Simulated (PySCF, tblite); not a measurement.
# C3H9GaSi: geometry, infrared bands and NMR shifts

Aim: predict the infrared bands and NMR shifts of C3H9GaSi (`[SiH3]/C=C\[CH2][GaH2]`).

Programs: tblite 0.8.0 and PySCF 2.14.0, with density-fitted response routines of our own. Each step states its level of theory. These are calculated values for one molecule in the gas phase, unless marked as measured. Atoms are numbered from 0 throughout.

### 1 Starting geometry

14 atoms, charge 0, multiplicity 1; geometry from: force field or distance geometry start.

Bonds of the start (Å): Si0–C1 1.83, C1–C2 1.34, C2–C3 1.49, C3–Ga4 2.08, Si0–H5 1.46, Si0–H6 1.48, Si0–H7 1.50, C1–H8 1.09, C2–H9 1.09, C3–H10 1.13, C3–H11 1.10, Ga4–H12 1.63, Ga4–H13 1.65.

### 2 Optimising the geometry with GFN2-xTB

What the job is given:

```
{"job": {"kind": "relax", "xc": "GFN2-xTB", "basis": "xTB"}, "charge": 0, "multiplicity": 1}
Si    -1.798100     0.975700     0.128700
C     -1.358600    -0.445100     1.198400
C     -0.186300    -1.061000     1.018900
C      0.694000    -0.558000    -0.070600
Ga     2.586900     0.100800     0.503100
H     -0.589400     1.716100    -0.223800
H     -2.579600     0.548100    -1.048500
H     -2.733500     1.832300     0.926000
H     -2.054500    -0.753200     1.976800
H      0.108900    -1.911800     1.638600
H      1.133300    -1.496200    -0.522500
H      0.161100    -0.062600    -0.889500
H      2.538600     1.485100    -0.361200
H      4.076500    -0.370700    -0.016500
```

The run is started by

```
$ OMP_NUM_THREADS=1 python probes_run.py task.json out
```

The driver reads the jobs from task.json and runs them one after another.

Standard output:

```text
step      E/eV     max force
  0    -375.94353    2.934
  1    -376.15085    1.574
  2    -376.35897    1.834
  3    -376.54414    1.571
  4    -376.74347    0.995
  5    -376.83058    0.673
  6    -376.89320    0.613
  7    -376.93859    0.533
  8    -376.97156    0.428
  9    -376.99067    0.352
 10    -377.00377    0.346
 11    -377.01509    0.318
 12    -377.02503    0.279
 13    -377.03544    0.367
 14    -377.04891    0.360
 15    -377.06448    0.429
 16    -377.07846    0.430
 17    -377.08919    0.281
 18    -377.09773    0.232
 19    -377.10754    0.238
 20    -377.11879    0.288
 21    -377.12811    0.283
 22    -377.13543    0.219
 23    -377.14194    0.194
 24    -377.14797    0.198
 25    -377.15346    0.201
 26    -377.15817    0.176
 27    -377.16209    0.141
 28    -377.16572    0.170
 29    -377.16912    0.170
 30    -377.17200    0.195
 31    -377.17443    0.155
 32    -377.17656    0.114
 33    -377.17827    0.091
 34    -377.17955    0.079
 35    -377.18068    0.088
 36    -377.18208    0.122
 37    -377.18392    0.139
 38    -377.18582    0.117
 39    -377.18739    0.091
 40    -377.18879    0.092
 41    -377.19041    0.133
 42    -377.19241    0.187
 43    -377.19466    0.186
 44    -377.19688    0.134
 45    -377.19899    0.114
 46    -377.20103    0.101
 47    -377.20260    0.102
 48    -377.20360    0.081
 49    -377.20441    0.071
 50    -377.20521    0.065
 51    -377.20587    0.062
 52    -377.20627    0.052
 53    -377.20647    0.044
 54    -377.20663    0.036
 55    -377.20687    0.046
 56    -377.20721    0.063
 57    -377.20754    0.058
 58    -377.20781    0.038
 59    -377.20805    0.043
 60    -377.20832    0.041
 61    -377.20863    0.047
 62    -377.20898    0.048
 63    -377.20935    0.053
 64    -377.20979    0.053
 65    -377.21033    0.064
 66    -377.21091    0.070
 67    -377.21140    0.063
 68    -377.21177    0.055
 69    -377.21212    0.049
 70    -377.21262    0.090
 71    -377.21346    0.127
 72    -377.21463    0.132
 73    -377.21576    0.086
 74    -377.21642    0.061
 75    -377.21678    0.042
 76    -377.21715    0.053
 77    -377.21760    0.061
 78    -377.21804    0.041
 79    -377.21837    0.043
 80    -377.21866    0.045
 81    -377.21900    0.046
 82    -377.21935    0.049
 83    -377.21962    0.036
 84    -377.21981    0.040
 85    -377.22003    0.049
 86    -377.22047    0.054
 87    -377.22113    0.061
 88    -377.22184    0.058
 89    -377.22231    0.044
 90    -377.22255    0.041
 91    -377.22279    0.045
 92    -377.22325    0.061
 93    -377.22396    0.072
 94    -377.22479    0.063
 95    -377.22538    0.046
 96    -377.22577    0.046
 97    -377.22608    0.049
 98    -377.22692    0.067
 99    -377.22860    0.105
100    -377.23078    0.139
101    -377.23337    0.163
102    -377.23592    0.140
103    -377.23809    0.108
104    -377.23955    0.122
105    -377.24156    0.126
106    -377.24655    0.134
107    -377.25156    0.207
108    -377.26025    0.214
109    -377.26822    0.270
110    -377.26263    0.496
111    -377.27998    0.181
112    -377.28481    0.160
113    -377.29080    0.121
114    -377.29383    0.188
115    -377.29724    0.166
116    -377.29973    0.135
117    -377.30772    0.155
118    -377.31322    0.202
119    -377.32103    0.211
120    -377.32641    0.186
121    -377.32999    0.129
122    -377.33253    0.108
123    -377.33385    0.098
124    -377.33517    0.081
125    -377.33658    0.083
126    -377.33830    0.091
127    -377.34013    0.121
128    -377.34181    0.124
129    -377.34310    0.090
130    -377.34399    0.072
131    -377.34461    0.053
132    -377.34507    0.042
133    -377.34543    0.045
134    -377.34577    0.043
135    -377.34617    0.052
136    -377.34667    0.060
137    -377.34727    0.061
138    -377.34782    0.068
139    -377.34843    0.065
140    -377.34920    0.072
141    -377.35014    0.082
142    -377.35102    0.056
143    -377.35165    0.043
144    -377.35201    0.044
145    -377.35231    0.055
146    -377.35263    0.050
147    -377.35301    0.049
148    -377.35345    0.054
149    -377.35383    0.047
150    -377.35413    0.029
151    -377.35429    0.022
152    -377.35437    0.022
153    -377.35442    0.018
154    -377.35447    0.018
155    -377.35454    0.019
156    -377.35463    0.025
157    -377.35477    0.033
158    -377.35498    0.047
159    -377.35530    0.056
160    -377.35571    0.057
161    -377.35618    0.060
162    -377.35668    0.058
163    -377.35717    0.055
164    -377.35765    0.052
165    -377.35803    0.048
166    -377.35822    0.032
167    -377.35829    0.019
168    -377.35832    0.013
169    -377.35834    0.007
```

Along the way: (not every step is listed)

```
step  energy from step 0 (eV)  largest force (eV/Å)
   0                   0.0000                2.9341
   1                  -0.2073                1.5743
   2                  -0.4154                1.8344
   3                  -0.6006                1.5707
   4                  -0.7999                0.9950
   5                  -0.8870                0.6726
   6                  -0.9497                0.6129
   7                  -0.9951                0.5328
   8                  -1.0280                0.4278
  23                  -1.1984                0.1941
  38                  -1.2423                0.1173
  53                  -1.2629                0.0436
  68                  -1.2682                0.0548
  83                  -1.2761                0.0359
  98                  -1.2834                0.0670
 113                  -1.3473                0.1207
 128                  -1.3983                0.1241
 143                  -1.4081                0.0430
 158                  -1.4115                0.0470
 164                  -1.4141                0.0518
 165                  -1.4145                0.0478
 166                  -1.4147                0.0320
 167                  -1.4148                0.0190
 168                  -1.4148                0.0129
 169                  -1.4148                0.0073
```

Distances of close pairs at the start and the end, largest changes first:

```
   bond  before (Å)  after (Å)  change (Å)
Ga4–H13       1.647      1.590      -0.057
Ga4–H12       1.633      1.577      -0.056
 Si0–H5       1.461      1.509      +0.049
 Si0–C1       1.832      1.870      +0.038
 C3–H10       1.130      1.094      -0.037
 Si0–H7       1.498      1.463      -0.035
 C3–Ga4       2.085      2.056      -0.029
  C2–C3       1.488      1.479      -0.009
```

The final coordinates are the input of the step that follows.

### 3 Harmonic vibrations with GFN2-xTB

What the job is given:

```
{"job": {"kind": "ir", "xc": "GFN2-xTB", "basis": "xTB"}, "charge": 0, "multiplicity": 1}
Si    -1.464675     1.154215     0.069921
C     -1.145230    -0.301118     1.199779
C     -0.192789    -1.211397     0.965292
C      0.704578    -1.196707    -0.210827
Ga     1.952862     0.406832     0.098364
H     -0.144368     1.798722    -0.275628
H     -2.083173     0.737933    -1.197764
H     -2.324256     2.129389     0.741799
H     -1.737827    -0.404306     2.099691
H     -0.020436    -2.005823     1.686101
H      1.227391    -2.149703    -0.331359
H      0.158318    -0.984581    -1.137614
H      2.053626     1.097012     1.512854
H      3.015302     0.929059    -0.962748
```

Standard output:

```text
mode    cm-1     km/mol
  1      79.3      1.78
  2      94.1      1.01
  3     140.5      0.20
  4     206.0      1.71
  5     222.6      1.47
  6     313.5     13.25
  7     353.8     73.19
  8     416.1    204.64
  9     456.4     16.00
 10     484.7     43.51
 11     555.5    101.38
 12     568.4    121.96
 13     650.2     49.44
 14     697.4    391.10
 15     727.3     39.18
 16     760.1     47.08
 17     779.3    179.22
 18     802.9    137.80
 19     805.3    411.06
 20     911.5      6.22
 21    1003.2     47.98
 22    1053.8     26.30
 23    1085.0     53.64
 24    1220.0      2.11
 25    1336.0      1.59
 26    1434.0      0.71
 27    1520.0    436.99
 28    1590.1    532.18
 29    1612.4    203.40
 30    1825.7    537.99
 31    2195.2    280.92
 32    2262.5    307.06
 33    2890.0     24.97
 34    2932.8     21.85
 35    2997.2     51.63
 36    3042.9     33.38
```

The strongest bands and the atoms that carry them (share of the mass-weighted mode):

```
cm⁻¹  km/mol                                atoms
 416   204.6                   H12 40 %, H13 28 %
 697   391.1                   H12 47 %, H13 46 %
 805   411.1  H5 31 %, H7 20 %, Si0 19 %, H6 17 %
1520   437.0                   H13 86 %, H12 12 %
1590   532.2                   H12 82 %, H13 11 %
1826   538.0                              H5 96 %
2195   280.9                              H6 97 %
2262   307.1                              H7 97 %
```

### 4 NMR shieldings: PBE0/pcSseg-1

Settings changed since step 3:

```diff
@@ -1,2 +1,2 @@
-{"job": {"kind": "ir", "xc": "GFN2-xTB", "basis": "xTB"}, "charge": 0, "multiplicity": 1}
+{"job": {"kind": "nmr", "xc": "PBE0", "basis": "pcSseg-1"}, "charge": 0, "multiplicity": 1}
 Si    -1.464675     1.154215     0.069921
```

Method: GIAO PBE0/pcSseg-1 NMR shielding, non-relativistic, gas phase.

Standard output:

```text
coarse grid: 51616 points
cycle   1  E = -2333.1732097300  dE = -3.443e-01  |g| = 1.001e+00  |ddm| = 3.392e+00
cycle   2  E = -2333.1091289540  dE =  6.408e-02  |g| = 1.174e+00  |ddm| = 1.240e+00
cycle   3  E = -2333.2702989405  dE = -1.612e-01  |g| = 7.516e-02  |ddm| = 8.062e-01
cycle   4  E = -2333.2711788223  dE = -8.799e-04  |g| = 2.872e-02  |ddm| = 9.185e-02
cycle   5  E = -2333.2713811566  dE = -2.023e-04  |g| = 8.462e-03  |ddm| = 3.209e-02
cycle   6  E = -2333.2713978934  dE = -1.674e-05  |g| = 2.714e-03  |ddm| = 9.338e-03
cycle   7  E = -2333.2713996662  dE = -1.773e-06  |g| = 6.022e-04  |ddm| = 2.798e-03
final grid: 107192 points
cycle   8  E = -2333.2714222370  dE =  1.075e-08  |g| = 7.623e-04  |ddm| = 2.018e-03
cycle   9  E = -2333.2714220395  dE =  1.974e-07  |g| = 1.137e-03  |ddm| = 1.793e-03
cycle  10  E = -2333.2714223861  dE = -3.466e-07  |g| = 1.521e-04  |ddm| = 1.108e-03
cycle  11  E = -2333.2714223917  dE = -5.615e-09  |g| = 1.736e-05  |ddm| = 1.266e-04
cycle  12  E = -2333.2714223918  dE = -7.685e-11  |g| = 3.051e-06  |ddm| = 2.346e-05
converged SCF energy = -2333.2714223918

GIAO shielding tensors (ppm)
atom      isotropic    diamagn.    paramagn.     s11        s22        s33       span
  0 Si     429.019     880.482    -451.463    410.290    420.147    456.621     46.331
  1 C       72.732     260.554    -187.822    -36.599     84.316    170.480    207.079
  2 C       18.058     255.154    -237.096   -114.411      8.873    159.712    274.123
  3 C      155.254     254.978     -99.724    140.804    149.942    175.016     34.212
  4 Ga    1155.943    2637.285   -1481.342    960.617   1129.578   1377.634    417.017
  5 H       28.312      30.553      -2.242     24.233     29.657     31.045      6.811
  6 H       27.336      29.307      -1.971     24.281     25.150     32.575      8.294
  7 H       27.553      28.937      -1.383     24.435     25.191     33.035      8.600
  8 H       26.015      30.587      -4.572     24.224     25.549     28.273      4.049
  9 H       23.901      30.928      -7.027     21.590     23.818     26.295      4.705
 10 H       29.452      30.542      -1.090     25.306     27.553     35.498     10.192
 11 H       29.331      32.407      -3.076     25.660     28.639     33.694      8.034
 12 H       25.423      28.097      -2.674     20.546     22.371     33.352     12.805
 13 H       24.735      27.501      -2.766     18.804     20.888     34.512     15.708
```

It took 37 s on 1 thread of Arm Neoverse N1, shared host; peak memory 0.7 GiB.

The references, computed at this level on geometries of the same kind, shield at (ppm): 1H TMS 31.72, 13C TMS 186.9, 29Si TMS 349.2. Their shielding less the atom's gives the shift. The references are single molecules in the gas phase. Atoms listed in one row are averaged.

```
     atoms                                  environment  σ (ppm)  δ (ppm)
        C2                                    alkene CH     18.1    168.9
        C1                                    alkene CH     72.7    114.2
        C3                 allylic sp3 CH2 bonded to Ga    155.3     31.7
        H9                     hydrogen on an alkene CH    23.90     7.82
  H12, H13                 hydrogen on a Ga bonded to C    25.08     6.64
        H8                     hydrogen on an alkene CH    26.02     5.70
H5, H6, H7            hydrogen on a silicon bonded to C    27.73     3.98
  H10, H11  hydrogen on an allylic sp3 CH2 bonded to Ga    29.39     2.33
       Si0                     silicon bonded to C, 3 H    429.0    -79.9
       Ga4                          Ga bonded to C, 2 H     1156        –
```

The run also stored atomic charges by several schemes (e):

```
atoms  Mulliken    IAO  Hirshfeld  ESP fit
  Si0      0.53   0.62       0.32     0.55
   C1     -0.43  -0.49      -0.17    -0.59
   C2     -0.11  -0.08      -0.03     0.15
   C3     -0.57  -0.55      -0.18    -0.62
  Ga4      0.46   0.51       0.40     0.73
```

Mayer bond orders: Si0–C1 0.94, C1–C2 1.87, C2–C3 1.06, C3–Ga4 0.78.

### 5 What came out

| quantity | value |
| --- | --- |
| strongest single infrared mode (GFN2-xTB) | 1826 cm⁻¹, 538 km/mol |
| zero-point energy (GFN2-xTB) | 57.2 kcal/mol |
| 13C shifts against TMS (PBE0/pcSseg-1) | 168.9, 114.2, 31.7 ppm |
| 1H shifts against TMS (PBE0/pcSseg-1, means over atoms taken as alike) | 7.82, 6.64, 5.70, 3.98, 2.33 ppm |
| 29Si shifts against TMS (PBE0/pcSseg-1) | -79.9 ppm |
| shieldings of Ga (PBE0/pcSseg-1) | Ga4 1155.9 ppm |

What this shows: The optimisation took 169 steps and gained 1.415 eV; among the close pairs (by a distance rule), Ga4–H13 changed most, from 1.647 to 1.590 Å. All 36 modes are real, so the xTB geometry is a minimum. The strongest single mode, at 1826 cm⁻¹, moves mainly H5. Unscaled tight-binding wavenumbers are off by several per cent, some by more. Its intensities can rank the bands wrongly. At PBE0/pcSseg-1: Shielding is most anisotropic at Ga4 (span 417 ppm, paramagnetic term -1481 ppm). Spin-orbit coupling is left out, which matters for shieldings and couplings at and beside the heavy atoms.
